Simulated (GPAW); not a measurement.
CsSi2:

```
Cs Si
1.0
     6.37157    0.00000    0.00000
    -3.18578    5.51794    0.00000
     0.00000    0.00000    4.47866
Cs Si
1 2
Cartesian
  0.0000 0.0000 0.0000
  3.1858 1.8393 1.1214
  3.1858 1.8393 3.3572
```

The cell was built by a generator and needn't be a form met in nature.

| Item | Value |
| --- | --- |
| Program | GPAW 26.7.0 |
| Task | relaxation of cell and atoms |
| Functional | PBE |
| Potentials or basis | GPAW PAW data sets (gpaw-data 1.2.1) |
| Cutoff | 600 eV |
| Basis | pw |
| k mesh | 5 × 5 × 6 |
| Occupations | fermi-dirac, width 0.05 eV |
| Spin | no spin polarisation |

At the start: pressure -0.5 GPa; volume 52.49 Å³/atom.

Q: Where does the relaxation end?

A: Over 9 steps the energy falls by 13.7 meV/atom and the volume is 51.22 Å³/atom (-2.4 %); space group P-6m2 (No. 187, to 0.05 Å).

The path:
```tsv
step	energy change (eV)	largest force (eV/Å)	pressure (GPa)	volume (Å³)
1	0.0000	0.1662	-0.46	157.46
2	-0.0050	0.0898	-0.47	157.12
3	0.0173	1.5516	0.84	151.50
4	-0.0240	0.2107	-0.36	155.50
5	-0.0319	0.2884	-0.23	154.67
6	-0.0390	0.1758	0.31	152.74
7	-0.0403	0.1294	0.03	153.61
8	-0.0408	0.0535	0.03	153.63
9	-0.0410	0.0032	0.04	153.65
```

Final structure:
```cif
data_structure
_symmetry_space_group_name_H-M 'P 1'
_symmetry_Int_Tables_number 1
_cell_length_a 6.3726
_cell_length_b 6.3726
_cell_length_c 4.3690
_cell_angle_alpha 90.000
_cell_angle_beta 90.000
_cell_angle_gamma 120.000
_cell_volume 153.65
loop_
_atom_site_label
_atom_site_type_symbol
_atom_site_fract_x
_atom_site_fract_y
_atom_site_fract_z
_atom_site_occupancy
Cs1 Cs 0.00000 0.00000 0.00000 1
Si1 Si 0.66667 0.33333 0.25007 1
Si2 Si 0.66667 0.33333 0.74993 1
```

Caveat: the real-space grid changes only in steps as the cell moves.

Timing: the PBE cell relaxation behind this (3 atoms in its input) took 4 min (wall time) on one thread of Arm Neoverse V1. The host was shared, so the time is rough.
